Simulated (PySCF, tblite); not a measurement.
# C5H9B2NO2: geometry, infrared bands and NMR shifts

Aim: predict the infrared bands and NMR shifts of C5H9B2NO2 (`CC#CCC#[N+][BH2-]B(O)O`).

The runs use tblite 0.8.0 and PySCF 2.14.0, with density-fitted response routines of our own; the level of theory stands in each step. All values are computed, except where a source is named. Atoms count from 0, in the outputs and in this text.

## (1) The starting structure

19 atoms, charge 0, multiplicity 1; geometry from: force field or distance geometry start.

Bonds of the start (Å): C0–C1 1.50, C1–C2 1.19, C2–C3 1.48, C3–C4 1.45, C4–N5 1.18, N5–B6 1.50, B6–B7 1.68, B7–O8 1.45, B7–O9 1.46, C0–H10 1.12, C0–H11 1.11, C0–H12 1.10, C3–H13 1.11, C3–H14 1.12, B6–H15 1.18, B6–H16 1.20, O8–H17 0.98, O9–H18 1.01.

## (2) Geometry optimisation with GFN2-xTB

Job settings and geometry (Å):

```
{"job": {"kind": "relax", "xc": "GFN2-xTB", "basis": "xTB"}, "charge": 0, "multiplicity": 1}
C      4.491700    -0.775500    -0.407200
C      3.224200     0.019900    -0.350500
C      2.221900     0.664100    -0.267800
C      0.991500     1.483600    -0.181300
C     -0.134200     0.562500    -0.193000
N     -1.052400    -0.172600    -0.228600
B     -2.234300    -1.095500    -0.253300
B     -3.518800    -0.199100     0.343000
O     -4.790700    -0.350500    -0.335500
O     -3.223200     1.064200     1.008800
H      5.372800    -0.082900    -0.442600
H      4.531700    -1.363300    -1.349200
H      4.537600    -1.361200     0.517700
H      0.969800     2.148600    -1.065800
H      0.968100     2.106300     0.745200
H     -2.463300    -1.464600    -1.346600
H     -2.038100    -2.014600     0.487100
H     -4.789100    -0.929700    -1.130300
H     -3.075000     1.769400     0.304200
```

Started as:

```
> OMP_NUM_THREADS=1 python probes_run.py task.json out
```

One launch serves the whole session: the jobs run in the order shown.

What it wrote:

```text
step      E/eV     max force
  0    -782.30781    2.576
  1    -782.48292    4.483
  2    -782.71220    2.839
  3    -782.82702    2.478
  4    -782.87180    2.148
  5    -782.96949    0.620
  6    -783.00841    0.456
  7    -783.03646    0.573
  8    -783.07561    0.573
  9    -783.10775    0.439
 10    -783.13040    0.359
 11    -783.14560    0.381
 12    -783.16099    0.404
 13    -783.17944    0.515
 14    -783.20956    0.827
 15    -783.24810    1.438
 16    -783.31509    1.152
 17    -783.42575    1.499
 18    -783.31419    4.742
 19    -783.44038    2.965
 20    -783.53490    0.991
 21    -783.61133    0.489
 22    -783.64846    0.865
 23    -783.67650    0.802
 24    -783.70341    0.201
 25    -783.71004    0.259
 26    -783.71852    0.185
 27    -783.72408    0.142
 28    -783.72802    0.123
 29    -783.73057    0.113
 30    -783.73229    0.090
 31    -783.73331    0.076
 32    -783.73435    0.069
 33    -783.73559    0.090
 34    -783.73679    0.072
 35    -783.73763    0.062
 36    -783.73820    0.061
 37    -783.73876    0.082
 38    -783.73946    0.094
 39    -783.74029    0.068
 40    -783.74117    0.072
 41    -783.74217    0.070
 42    -783.74339    0.125
 43    -783.74469    0.130
 44    -783.74577    0.075
 45    -783.74654    0.064
 46    -783.74717    0.073
 47    -783.74786    0.110
 48    -783.74866    0.102
 49    -783.74947    0.073
 50    -783.75025    0.082
 51    -783.75114    0.094
 52    -783.75222    0.131
 53    -783.75331    0.106
 54    -783.75415    0.062
 55    -783.75483    0.064
 56    -783.75559    0.083
 57    -783.75647    0.102
 58    -783.75728    0.074
 59    -783.75786    0.052
 60    -783.75832    0.045
 61    -783.75881    0.054
 62    -783.75934    0.056
 63    -783.75975    0.035
 64    -783.75998    0.031
 65    -783.76015    0.031
 66    -783.76037    0.037
 67    -783.76065    0.037
 68    -783.76087    0.022
 69    -783.76098    0.022
 70    -783.76104    0.024
 71    -783.76111    0.025
 72    -783.76124    0.026
 73    -783.76145    0.033
 74    -783.76172    0.036
 75    -783.76196    0.035
 76    -783.76218    0.035
 77    -783.76240    0.038
 78    -783.76266    0.037
 79    -783.76288    0.030
 80    -783.76301    0.024
 81    -783.76308    0.020
 82    -783.76315    0.022
 83    -783.76326    0.029
 84    -783.76340    0.031
 85    -783.76354    0.024
 86    -783.76364    0.020
 87    -783.76371    0.016
 88    -783.76376    0.020
 89    -783.76383    0.024
 90    -783.76390    0.019
 91    -783.76398    0.019
 92    -783.76406    0.024
 93    -783.76416    0.025
 94    -783.76429    0.033
 95    -783.76443    0.032
 96    -783.76456    0.030
 97    -783.76465    0.019
 98    -783.76473    0.020
 99    -783.76482    0.024
100    -783.76498    0.032
101    -783.76516    0.033
102    -783.76531    0.028
103    -783.76541    0.021
104    -783.76550    0.023
105    -783.76562    0.037
106    -783.76577    0.028
107    -783.76588    0.073
108    -783.76596    0.046
109    -783.76604    0.055
110    -783.76613    0.048
111    -783.76626    0.068
112    -783.76640    0.060
113    -783.76652    0.018
114    -783.76656    0.018
115    -783.76664    0.025
116    -783.76669    0.022
117    -783.76677    0.027
118    -783.76684    0.020
119    -783.76688    0.017
120    -783.76691    0.010
```

Relaxation path: (not every step is listed)

```
step  energy from step 0 (eV)  largest force (eV/Å)
   0                   0.0000                2.5762
   1                  -0.1751                4.4827
   2                  -0.4044                2.8388
   3                  -0.5192                2.4777
   4                  -0.5640                2.1484
   5                  -0.6617                0.6197
   6                  -0.7006                0.4556
   7                  -0.7287                0.5726
   8                  -0.7678                0.5731
  18                  -1.0064                4.7420
  28                  -1.4202                0.1235
  38                  -1.4316                0.0944
  48                  -1.4408                0.1022
  58                  -1.4495                0.0737
  68                  -1.4531                0.0223
  78                  -1.4548                0.0370
  88                  -1.4560                0.0201
  98                  -1.4569                0.0198
 108                  -1.4581                0.0464
 115                  -1.4588                0.0249
 116                  -1.4589                0.0219
 117                  -1.4590                0.0271
 118                  -1.4590                0.0201
 119                  -1.4591                0.0168
 120                  -1.4591                0.0099
```

Close pairs (by a distance rule), those that changed most:

```
  bond  before (Å)  after (Å)  change (Å)
 B7–O9       1.458      1.365      -0.093
 B7–O8       1.449      1.377      -0.073
 C0–C1       1.497      1.445      -0.052
 N5–B6       1.500      1.449      -0.051
O9–H18       1.008      0.960      -0.048
 B6–B7       1.676      1.716      +0.040
C0–H10       1.121      1.090      -0.032
O8–H17       0.983      0.954      -0.029
```

The next job starts from the end point, and lists it.

## (3) Vibrational analysis with GFN2-xTB

Job settings and geometry (Å):

```
{"job": {"kind": "ir", "xc": "GFN2-xTB", "basis": "xTB"}, "charge": 0, "multiplicity": 1}
C      4.574652    -0.751100    -0.402769
C      3.336071    -0.013906    -0.296925
C      2.320741     0.616117    -0.212307
C      1.067007     1.354492    -0.116556
C     -0.061696     0.468392    -0.246495
N     -0.953857    -0.254247    -0.352832
B     -2.185613    -1.012702    -0.440779
B     -3.455426     0.068413    -0.036464
O     -4.782582    -0.297181    -0.022859
O     -3.225804     1.369042     0.307681
H      5.415857    -0.059721    -0.441071
H      4.569463    -1.353568    -1.310481
H      4.693954    -1.407661     0.458420
H      1.018326     2.106354    -0.913028
H      1.008303     1.868264     0.850340
H     -2.263653    -1.416061    -1.564243
H     -2.092826    -1.912842     0.341680
H     -4.957069    -1.204790    -0.260670
H     -4.035653     1.841954     0.513643
```

What it wrote:

```text
mode    cm-1     km/mol
  1       7.4      0.00
  2      13.5      0.05
  3      33.6      0.41
  4      41.0      5.77
  5      67.9      3.20
  6     159.2      0.88
  7     190.5      3.23
  8     212.1      7.82
  9     228.2      0.67
 10     294.1      0.14
 11     297.7      0.07
 12     314.4      0.01
 13     337.6      0.55
 14     346.6      1.94
 15     438.4     19.67
 16     469.0      6.69
 17     559.4     74.44
 18     634.4      8.32
 19     645.1    239.88
 20     720.3     38.99
 21     746.6      5.57
 22     795.9     18.56
 23     874.9     18.26
 24     940.8      8.93
 25     951.6    125.19
 26     956.1    160.74
 27     995.7     16.30
 28    1024.2      4.16
 29    1025.4     11.60
 30    1084.7    180.22
 31    1119.1      0.85
 32    1169.7      4.97
 33    1172.2    551.11
 34    1189.8     40.87
 35    1214.6    292.77
 36    1270.9     20.06
 37    1383.5      8.72
 38    1389.4      5.24
 39    1451.4      6.18
 40    1452.1      5.39
 41    2359.2    195.19
 42    2380.3    210.19
 43    2402.7    287.97
 44    2420.2      7.16
 45    2912.3      7.14
 46    2927.0     12.48
 47    3008.0     21.70
 48    3008.8     19.55
 49    3015.0     24.66
 50    3564.7      3.27
 51    3674.8     10.16
```

Which atoms move in the most intense modes:

| cm⁻¹ | km/mol | atoms |
| --- | --- | --- |
| 645 | 239.9 | H18 79 % |
| 956 | 160.7 | H17 69 %, O9 18 % |
| 1085 | 180.2 | N5 28 %, C3 17 %, C4 16 %, B6 14 % |
| 1172 | 551.1 | B7 59 %, O8 16 %, H18 11 % |
| 1215 | 292.8 | B7 58 %, O9 15 % |
| 2359 | 195.2 | C4 55 %, N5 39 % |
| 2380 | 210.2 | H16 48 %, H15 43 % |
| 2403 | 288.0 | H15 48 %, H16 44 % |

## (4) Shielding tensors: PBE0/pcSseg-1

Settings changed since step 3:

```diff
@@ -1,2 +1,2 @@
-{"job": {"kind": "ir", "xc": "GFN2-xTB", "basis": "xTB"}, "charge": 0, "multiplicity": 1}
+{"job": {"kind": "nmr", "xc": "PBE0", "basis": "pcSseg-1"}, "charge": 0, "multiplicity": 1}
 C      4.574652    -0.751100    -0.402769
```

Level: GIAO PBE0/pcSseg-1 NMR shielding, non-relativistic, gas phase.

What it wrote:

```text
coarse grid: 16416 points
cycle   1  E = -449.9975618214  dE =  1.609e+00  |g| = 9.891e-01  |ddm| = 4.314e+00
cycle   2  E = -449.6664154293  dE =  3.311e-01  |g| = 1.600e+00  |ddm| = 2.189e+00
cycle   3  E = -450.1763776004  dE = -5.100e-01  |g| = 3.797e-01  |ddm| = 1.494e+00
cycle   4  E = -450.2056202863  dE = -2.924e-02  |g| = 1.211e-01  |ddm| = 3.026e-01
cycle   5  E = -450.2085738689  dE = -2.954e-03  |g| = 2.843e-02  |ddm| = 9.607e-02
cycle   6  E = -450.2087459999  dE = -1.721e-04  |g| = 1.226e-02  |ddm| = 3.301e-02
cycle   7  E = -450.2087781077  dE = -3.211e-05  |g| = 3.419e-03  |ddm| = 9.829e-03
cycle   8  E = -450.2087806220  dE = -2.514e-06  |g| = 9.253e-04  |ddm| = 3.028e-03
final grid: 160216 points
cycle   9  E = -450.2832014124  dE = -4.632e-05  |g| = 8.799e-03  |ddm| = 4.384e-02
cycle  10  E = -450.2831936410  dE =  7.771e-06  |g| = 1.121e-02  |ddm| = 1.660e-02
cycle  11  E = -450.2832181171  dE = -2.448e-05  |g| = 2.071e-03  |ddm| = 8.602e-03
cycle  12  E = -450.2832189848  dE = -8.677e-07  |g| = 5.613e-04  |ddm| = 1.621e-03
cycle  13  E = -450.2832190427  dE = -5.788e-08  |g| = 2.015e-04  |ddm| = 4.494e-04
cycle  14  E = -450.2832190488  dE = -6.187e-09  |g| = 1.015e-04  |ddm| = 1.652e-04
cycle  15  E = -450.2832190512  dE = -2.403e-09  |g| = 1.940e-05  |ddm| = 7.941e-05
cycle  16  E = -450.2832190513  dE = -8.015e-11  |g| = 6.418e-06  |ddm| = 1.749e-05
converged SCF energy = -450.2832190513

GIAO shielding tensors (ppm)
atom      isotropic    diamagn.    paramagn.     s11        s22        s33       span
  0 C      182.498     253.349     -70.851    174.562    175.037    197.894     23.332
  1 C       97.300     266.407    -169.107     10.116     12.624    269.158    259.042
  2 C      116.132     264.113    -147.981     35.500     35.808    277.086    241.586
  3 C      175.667     251.503     -75.836    162.815    175.206    188.979     26.164
  4 C       73.542     274.101    -200.559    -15.931    -11.792    248.350    264.280
  5 N       34.224     333.049    -298.825   -112.339   -104.456    319.467    431.806
  6 B      146.536     195.952     -49.416    130.352    137.355    171.900     41.548
  7 B       63.985     195.599    -131.614     26.430     70.347     95.176     68.746
  8 O      190.909     382.448    -191.539     52.392    259.385    260.950    208.558
  9 O      210.400     389.555    -179.156    104.590    256.367    270.243    165.653
 10 H       29.699      24.152       5.547     24.519     27.728     36.852     12.333
 11 H       29.631      29.551       0.080     24.466     28.020     36.406     11.939
 12 H       29.650      29.818      -0.167     24.520     27.933     36.498     11.978
 13 H       28.027      27.885       0.142     22.385     27.725     33.970     11.585
 14 H       27.984      28.983      -0.999     22.240     27.743     33.969     11.729
 15 H       30.065      31.748      -1.683     26.132     30.324     33.740      7.608
 16 H       30.040      32.586      -2.546     26.119     30.334     33.667      7.549
 17 H       27.645      30.962      -3.317     22.035     24.999     35.901     13.866
 18 H       27.721      28.595      -0.874     22.718     23.088     37.357     14.639
```

It took 92 s on 1 thread of Arm Neoverse N1, shared host; peak memory 0.91 GiB.

Shifts follow as δ = σ(reference) − σ, with reference shieldings (ppm) from runs at the same level and on the same kind of geometry: 1H TMS 31.72, 13C TMS 186.9, 15N NH3 267.7, 17O H2O 336.1, 11B BF3·OEt2 100.1. The references are single molecules in the gas phase, so shifts against H2O, NH3, PH3, H3PO4 or CFCl3 are not on the usual liquid scales and can be off by tens of ppm. Atoms listed in one row are averaged.

```
        atoms                              environment  σ (ppm)  δ (ppm)  δ scaled to CDCl3
           C4                    nitrilium-type carbon     73.5    113.4              108.7
           C1                            alkyne carbon     97.3     89.6               85.6
           C2                            alkyne carbon    116.1     70.8               67.2
           C3                   sp3 CH2 α to a nitrile    175.7     11.3                9.1
           C0                propargylic methyl carbon    182.5      4.4                2.4
     H17, H18        hydrogen on an oxygen bonded to B    27.68     4.03                  –
     H13, H14    hydrogen on an sp3 CH2 α to a nitrile    28.01     3.71               3.60
H10, H11, H12  hydrogen on a propargylic methyl carbon    29.66     2.06               2.04
     H15, H16       hydrogen on a boron bonded to B, N    30.05     1.66                  –
           N5         donor nitrogen of a Lewis adduct     34.2    233.5                  –
           B7                   boron bonded to B, 2 O     64.0     36.1                  –
           B6                boron bonded to B, N, 2 H    146.5    -46.5                  –
       O8, O9                    oxygen bonded to B, H    200.7    135.4                  –
```

The scaled column applies a straight-line fit of computed shieldings to shifts measured in CDCl3 (root-mean-square error 0.16 ppm for H, 1.9 ppm for C).

Charges from the same density, by scheme (e):

```
 atoms  Mulliken    IAO  Hirshfeld  ESP fit
    C0     -0.19  -0.44      -0.09    -0.55
    C1     -0.19  -0.01      -0.03     0.11
    C2     -0.12  -0.09      -0.07    -0.19
    C3     -0.12  -0.29      -0.01    -0.26
    C4      0.26   0.21       0.17     0.27
    N5     -0.27   0.06       0.00     0.09
    B6     -0.24  -0.47      -0.13    -0.49
    B7      0.42   0.43       0.17     0.72
O8, O9     -0.44  -0.56      -0.28    -0.78
```

Mayer bond orders: C0–C1 1.22, C1–C2 2.58, C2–C3 1.10, C3–C4 1.04, C4–N5 2.56, N5–B6 0.78, B6–B7 0.94, B7–O8 1.19, B7–O9 1.20.

The fields below are evaluated on a grid from the run's orbitals.

Frontier orbitals at PBE0/pcSseg-1, with the share of their density that lies nearest to each atom:

```csv
orbital,energy (eV),lies on
HOMO,-6.70,"B6, B7 about 26 % each; C4 10 %; O8 9 %"
LUMO,-0.36,"C4 31 %; N5 25 %; C1, C2 about 8 % each"
```

ELF in a plane through or near 13 of the atoms.

Ten even steps from '0' (0.00) to '9' (1.00):
```
0000000000000000000000000000
0000000000000000000000000000
0000000000000000000000000000
0000000000000000010000000000
0000000000000000231000000000
0000012000000001574103830000
0000045100000001564107960000
0000166323300256353617940000
0002624766510477818847540000
0008973928721682849336372000
0019995647353438513215872000
0008971683286837204860240000
0002710586671865027573000000
0000000355455510059799500000
0000000121058600047689700000
0000000000024200002125000000
0000000000001000000000000000
0000000000000000000000000000
0000000000000000000000000000
0000000000000000000000000000
```
The map spans 16.0 Å across and 9.3 Å up, centred on the molecule. Atoms in the plane (x, y in Å): C0 (-4.6, 0.6), C1 (-3.3, -0.1), C2 (-2.3, -0.7), C3 (-1.0, -1.4), C4 (0.1, -0.5), N5 (0.9, 0.3), B6 (2.1, 1.1), B7 (3.5, 0.0), O8 (4.8, 0.4), O9 (3.3, -1.3), H10 (-5.4, -0.1), H17 (4.9, 1.4), H18 (4.1, -1.8).

On the surface of density 0.002 e/bohr³ the electrostatic potential runs from -1.52 V near O8 to 1.65 V near H17.

## (5) What came out

| quantity | value |
| --- | --- |
| strongest single infrared mode (GFN2-xTB) | 1172 cm⁻¹, 551 km/mol |
| zero-point energy (GFN2-xTB) | 85.6 kcal/mol |
| 13C shifts against TMS (PBE0/pcSseg-1) | 113.4, 89.6, 70.8, 11.3, 4.4 ppm |
| 1H shifts against TMS (PBE0/pcSseg-1, means over atoms taken as alike) | 4.03, 3.71, 2.06, 1.66 ppm |
| 15N shifts against NH3 (PBE0/pcSseg-1) | 233.5 ppm |
| 11B shifts against BF3·OEt2 (PBE0/pcSseg-1) | 36.1, -46.5 ppm |
| 17O shifts against H2O (PBE0/pcSseg-1, means over atoms taken as alike) | 135.4 ppm |
| surface potential, least and greatest | -1.52 V and 1.65 V |

**Reading.** Relaxing lowered the energy by 1.459 eV in 120 steps; the close pair that moved most is B7–O9, from 1.458 to 1.365 Å. No mode is imaginary among the 51: a minimum at this level. Unscaled tight-binding wavenumbers are off by several per cent, some by more. Its intensities can rank the bands wrongly. At PBE0/pcSseg-1: Shielding is most anisotropic at N5 (span 432 ppm, paramagnetic term -299 ppm). By nearest atom (PBE0/pcSseg-1), the HOMO sits on B6, B7 about 26 % each; C4 10 % and the LUMO on C4 31 %; N5 25 %.
